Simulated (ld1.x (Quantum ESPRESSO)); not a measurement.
# Pr: generating and testing a PAW potential

Aim: build the potential from the settings below, then test how well it stands in for the atom: other configurations, scattering, ghost states and the plane-wave cutoff that it needs.

The numbers are computed with ld1.x (Quantum ESPRESSO) 7.5 (PBE, scalar-relativistic, spin-unpolarised reference atom).

**1. The atom and the settings**

Typed settings, in words:

| Property | Result |
| --- | --- |
| element | praseodymium (Pr, Z = 59) |
| type | PAW |
| frozen core | [Kr] 4d10 |
| valence charge | 13 |
| reference configuration | 4f3 5s2 5p6 5d0 6s2 6p0 |
| partial waves | 5s (bound): rcut 2.35, rcutus 3.00 bohr; 6s (bound): rcut 2.35, rcutus 3.00 bohr; 5p (bound): rcut 2.60, rcutus 3.20 bohr; 6p (bound, empty): rcut 2.60, rcutus 3.20 bohr; 5d (bound, empty): rcut 3.50, rcutus 4.00 bohr; 5d channel at 3.75 Ry: rcut 3.50, rcutus 4.00 bohr; 4f (bound): rcut 1.80, rcutus 1.90 bohr; 4f channel at 2.15 Ry: rcut 1.80, rcutus 1.90 bohr |
| local potential | all-electron potential smoothed inside 1.45 bohr (lloc = -1) |
| core correction | Bessel-smoothed model core inside 1.15 bohr |
| augmentation charge | BESSEL, radius 1.85 bohr |

An earlier all-electron run gives the scale for the radii.

All-electron outer shells of the reference configuration (PBE, scalar-relativistic, ld1.x):

```json
{"shell": "4p", "level (eV)": "-215.23", "outermost node (bohr)": "0.32", "outermost maximum (bohr)": "0.60"}
{"shell": "4d", "level (eV)": "-110.50", "outermost node (bohr)": "0.30", "outermost maximum (bohr)": "0.64"}
{"shell": "5s", "level (eV)": "-39.03", "outermost node (bohr)": "0.74", "outermost maximum (bohr)": "1.35"}
{"shell": "5p", "level (eV)": "-21.47", "outermost node (bohr)": "0.79", "outermost maximum (bohr)": "1.53"}
{"shell": "6s", "level (eV)": "-3.46", "outermost node (bohr)": "1.81", "outermost maximum (bohr)": "3.85"}
{"shell": "5d", "level (eV)": "-2.02", "outermost node (bohr)": "0.91", "outermost maximum (bohr)": "2.28"}
{"shell": "4f", "level (eV)": "-1.25", "outermost node (bohr)": "–", "outermost maximum (bohr)": "0.69"}
{"shell": "6p", "level (eV)": "-1.24", "outermost node (bohr)": "2.18", "outermost maximum (bohr)": "5.13"}
```

**2. Generation**

Input file Pr.in:

```
 &input
   title='Pr', zed=59., rel=1, dft='PBE', iswitch=3,
   config='[Xe] 4f3 5d0 6s2 6p0',
   nld=4, rlderiv=4.35, eminld=-5.0, emaxld=5.0, deld=0.02
 /
 &inputp
   pseudotype=3, lpaw=.true., tm=.true., lloc=-1, rcloc=1.45,
   nlcc=.true., new_core_ps=.true., rcore=1.15,
   which_augfun='BESSEL', rmatch_augfun=1.85,
   file_pseudopw='Pr.UPF', file_wfcaegen='ae.wfc', file_wfcncgen='nc.wfc', file_beta='beta', file_chi='chi', file_wfcusgen='us.wfc'
 /
8
5S  1  0   2.00   0.00  2.35  3.00  0.0
6S  2  0   2.00   0.00  2.35  3.00  0.0
5P  2  1   6.00   0.00  2.60  3.20  0.0
6P  3  1   0.00   0.00  2.60  3.20  0.0
5D  3  2   0.00   0.00  3.50  4.00  0.0
5D  3  2   0.00   3.75  3.50  4.00  0.0
4F  4  3   3.00   0.00  1.80  1.90  0.0
4F  4  3   0.00   2.15  1.80  1.90  0.0
 &test
   configts(1)='4f3 5s2 5p6 5d0 6s2 6p0'
 /
```

Run with:

```console
$ ld1.x < Pr.in > Pr.out
```

The output, Pr.out (without the banner and most projector matrices):

```text
     Program LD1 v.7.5
     --------------------------- All-electron run ----------------------------

     Pr
     scalar relativistic calculation

     atomic number is 59.00
     dft =PBE   lsd =0 sic =0 latt =0  beta=0.20 tr2=1.0E-14
     Exchange-correlation= PBE
                           (   1   4   3   4   0   0   0)
     mesh =1255 r(mesh) =  99.23220 a.u. xmin = -7.00 dx = 0.01250
     1 Ry =  13.60569312 eV, c = 137.03599908

     n l     nl                  e(Ry)          e(Ha)          e(eV)
     1 0     1S 1( 2.00)     -3073.5350     -1536.7675    -41817.5742
     2 0     2S 1( 2.00)      -494.4535      -247.2267     -6727.3822
     2 1     2P 1( 6.00)      -442.4011      -221.2006     -6019.1736
     3 0     3S 1( 2.00)      -106.6744       -53.3372     -1451.3792
     3 1     3P 1( 6.00)       -90.1906       -45.0953     -1227.1060
     4 0     4S 1( 2.00)       -21.2035       -10.6018      -288.4886
     4 1     4P 1( 6.00)       -15.8194        -7.9097      -215.2338
     3 2     3D 1(10.00)       -67.0594       -33.5297      -912.3895
     5 0     5S 1( 2.00)        -2.8684        -1.4342       -39.0260
     5 1     5P 1( 6.00)        -1.5782        -0.7891       -21.4720
     4 2     4D 1(10.00)        -8.1219        -4.0610      -110.5042
     4 3     4F 1( 3.00)        -0.0919        -0.0459        -1.2501
     5 2     5D 1( 0.00)        -0.1487        -0.0743        -2.0230
     6 0     6S 1( 2.00)        -0.2544        -0.1272        -3.4616
     6 1     6P 1( 0.00)        -0.0915        -0.0457        -1.2446

     final scf error:  9.3E-15 reached in  35 iterations

     Etot =  -18474.668431 Ry,   -9237.334216 Ha, -251360.669225 eV

     Ekin =   19622.613744 Ry,    9811.306872 Ha,  266979.260866 eV
     Encl =  -44822.601616 Ry,  -22411.300808 Ha, -609842.562557 eV
     Eh   =    7156.830563 Ry,    3578.415282 Ha,   97373.640376 eV
     Exc  =    -431.511122 Ry,    -215.755561 Ha,   -5871.007909 eV

     normalization and overlap integrals

     s(1S/1S) =  1.000000  <r> =   0.0241  <r2> =    0.0008  r(max) =   0.0153
     s(2S/2S) =  1.000000  <r> =   0.1031  <r2> =    0.0125  r(max) =   0.0872
     s(2P/2P) =  1.000000  <r> =   0.0905  <r2> =    0.0100  r(max) =   0.0705
     s(3S/3S) =  1.000000  <r> =   0.2723  <r2> =    0.0847  r(max) =   0.2491
     s(3P/3P) =  1.000000  <r> =   0.2704  <r2> =    0.0848  r(max) =   0.2429
     s(4S/4S) =  1.000000  <r> =   0.6225  <r2> =    0.4371  r(max) =   0.5755
     s(4P/4P) =  1.000000  <r> =   0.6594  <r2> =    0.4944  r(max) =   0.6050
     s(3D/3D) =  1.000000  <r> =   0.2475  <r2> =    0.0722  r(max) =   0.2014
     s(5S/5S) =  1.000000  <r> =   1.5077  <r2> =    2.5567  r(max) =   1.3464
     s(5P/5P) =  1.000000  <r> =   1.7670  <r2> =    3.5489  r(max) =   1.5257
     s(4D/4D) =  1.000000  <r> =   0.7272  <r2> =    0.6138  r(max) =   0.6360
     s(4F/4F) =  1.000001  <r> =   1.2101  <r2> =    2.1622  r(max) =   0.6942
     s(5D/5D) =  1.000000  <r> =   3.3279  <r2> =   13.7383  r(max) =   2.2761
     s(6S/6S) =  1.000000  <r> =   4.4989  <r2> =   22.9516  r(max) =   3.8476
     s(6P/6P) =  1.000000  <r> =   6.1811  <r2> =   43.8095  r(max) =   5.1293

     ------------------------ End of All-electron run ------------------------

     --------------------- Generating PAW atomic setup --------------------

      Generating local potential from pseudized AE potential:
      Matching radius rcloc =   1.4500

      Local pseudo, rcloc= 1.451 Estimated cut-off energy=    11.73 Ry

      Computing core charge for nlcc:

       r > 1.16 : true rho core
      Core charge pseudized with two Bessel functions
      Integrated core pseudo-charge :  17.79
      Wfc-us  5S rcutus= 2.997  Estimated cut-off energy=     6.48 Ry
      Wfc-us  6S rcutus= 2.997  Estimated cut-off energy=    13.19 Ry
      Wfc-us  5P rcutus= 3.230  Estimated cut-off energy=     8.39 Ry
      Wfc-us  6P rcutus= 3.230  Estimated cut-off energy=    15.73 Ry
      Wfc-us  5D rcutus= 4.045  Estimated cut-off energy=     7.06 Ry
      Wfc-us  5D rcutus= 4.045  Estimated cut-off energy=    12.43 Ry
      Wfc-us  4F rcutus= 1.911  Estimated cut-off energy=    43.48 Ry
      Wfc-us  4F rcutus= 1.911  Estimated cut-off energy=    38.56 Ry

     Required augmentation: BESSEL   radius:    1.850000
     Suggested rho cutoff for augmentation:  44.52 Ry

     Estimated PAW energy = -507.901515 Ryd

     The PAW screened D coefficients
     3.98282     5.89250     0.00000     0.00000     0.00000     0.00000
     0.00000     0.00000
     5.89250     5.94873     0.00000     0.00000     0.00000     0.00000
     0.00000     0.00000
     0.00000     0.00000     0.00979     1.33690     0.00000     0.00000
     0.00000     0.00000
     0.00000     0.00000     1.33690     1.37130     0.00000     0.00000
     0.00000     0.00000
     0.00000     0.00000     0.00000     0.00000    -0.04478     0.08102
     0.00000     0.00000
     0.00000     0.00000     0.00000     0.00000     0.08102     0.51062
     0.00000     0.00000
     0.00000     0.00000     0.00000     0.00000     0.00000     0.00000
    -0.77534     0.16271
     0.00000     0.00000     0.00000     0.00000     0.00000     0.00000
     0.16271     0.51131

     The PAW descreened D coefficients (US)
     5.91647     0.25113     0.00000     0.00000     0.00000     0.00000
     0.00000     0.00000
     0.25113    -0.28705     0.00000     0.00000     0.00000     0.00000
     0.00000     0.00000
     0.00000     0.00000     6.14096    -1.63717     0.00000     0.00000
     0.00000     0.00000
     0.00000     0.00000    -1.63717    -2.52181     0.00000     0.00000
     0.00000     0.00000
     0.00000     0.00000     0.00000     0.00000     4.06414     1.86342
     0.00000     0.00000
     0.00000     0.00000     0.00000     0.00000     1.86342     1.79865
     0.00000     0.00000
     0.00000     0.00000     0.00000     0.00000     0.00000     0.00000
     7.69374     4.79097
     0.00000     0.00000     0.00000     0.00000     0.00000     0.00000
     4.79097     2.83529

     ------------------- End of pseudopotential generation -------------------

     [... the all-electron block is printed once more ...]


     Computing logarithmic derivative in   4.33288
     Computing logarithmic derivative in   4.33288
     Computing the partial wave expansion
     R is outside the sphere for l=    0 j= 0.00
     R is outside the sphere for l=    0 j= 0.00
     R is outside the sphere for l=    1 j= 0.00
     R is outside the sphere for l=    1 j= 0.00
     R is outside the sphere for l=    2 j= 0.00
     R is outside the sphere for l=    2 j= 0.00
     R is outside the sphere for l=    3 j= 0.00
     R is outside the sphere for l=    3 j= 0.00

     ---------------------- Testing the pseudopotential ----------------------

     Pr
     scalar relativistic calculation

     atomic number is 59.00   valence charge is 13.00
     dft = SLA  PW   PBX  PBC   lsd =0 sic =0 latt =0  beta=0.20 tr2=1.0E-14
     mesh =1255 r(mesh) =  99.23220 xmin = -7.00 dx = 0.01250

     n l     nl             e AE (Ry)        e PS (Ry)    De AE-PS (Ry)
     4 3     4F   1( 3.00)       -0.09188       -0.09199        0.00011
     1 0     5S   1( 2.00)       -2.86836       -2.86847        0.00012
     2 1     5P   1( 6.00)       -1.57816       -1.57828        0.00012
     3 2     5D   1( 0.00)       -0.14869       -0.14878        0.00009
     2 0     6S   1( 2.00)       -0.25442       -0.25447        0.00005
     3 1     6P   1( 0.00)       -0.09148       -0.09153        0.00005

     eps = 4.7E-15  iter = 13

     Etot =  -18474.668431 Ry,   -9237.334216 Ha, -251360.669225 eV
     Etotps =  -507.901510 Ry,    -253.950755 Ha,   -6910.352086 eV

     Ekin =     180.963611 Ry,      90.481805 Ha,    2462.135355 eV
     Encl =    -339.250208 Ry,    -169.625104 Ha,   -4615.734219 eV
     Ehrt =      81.896228 Ry,      40.948114 Ha,    1114.254952 eV
     Ecxc =    -431.511142 Ry,    -215.755571 Ha,   -5871.008174 eV
     (Ecc =     -46.536062 Ry,     -23.268031 Ha,    -633.155376 eV)

     ---------------------- End of pseudopotential test ----------------------
```

Run time: 5.4 s. Hardware: 1 thread, shared host. This counts the later configuration tests of the new file too.

All-electron and pseudo partial waves u(r) = r·R(r), from the program's wave files:

```
r (bohr)    5d AE   5d PS
   0.200   0.1296  0.0008
   0.400  -0.1589  0.0059
   0.600  -0.2305  0.0191
   0.800  -0.0976  0.0431
   1.000   0.0879  0.0789
   1.200   0.2549  0.1258
   1.400   0.3832  0.1817
   1.600   0.4722  0.2431
   1.800   0.5278  0.3055
   2.000   0.5578  0.3646
   2.200   0.5691  0.4161
   2.400   0.5676  0.4567
   2.600   0.5574  0.4846
   2.800   0.5418  0.4992
   3.000   0.5228  0.5015
   3.200   0.5021  0.4936
   3.400   0.4806  0.4784
   3.600   0.4589  0.4587
   3.800   0.4371  0.4372
   4.000   0.4155  0.4155
   4.200   0.3941  0.3941
   4.400   0.3730  0.3730
   4.600   0.3523  0.3523
   4.800   0.3321  0.3321
   5.000   0.3124  0.3124
   5.200   0.2933  0.2933
```

(Continued in part 2 of 2.)
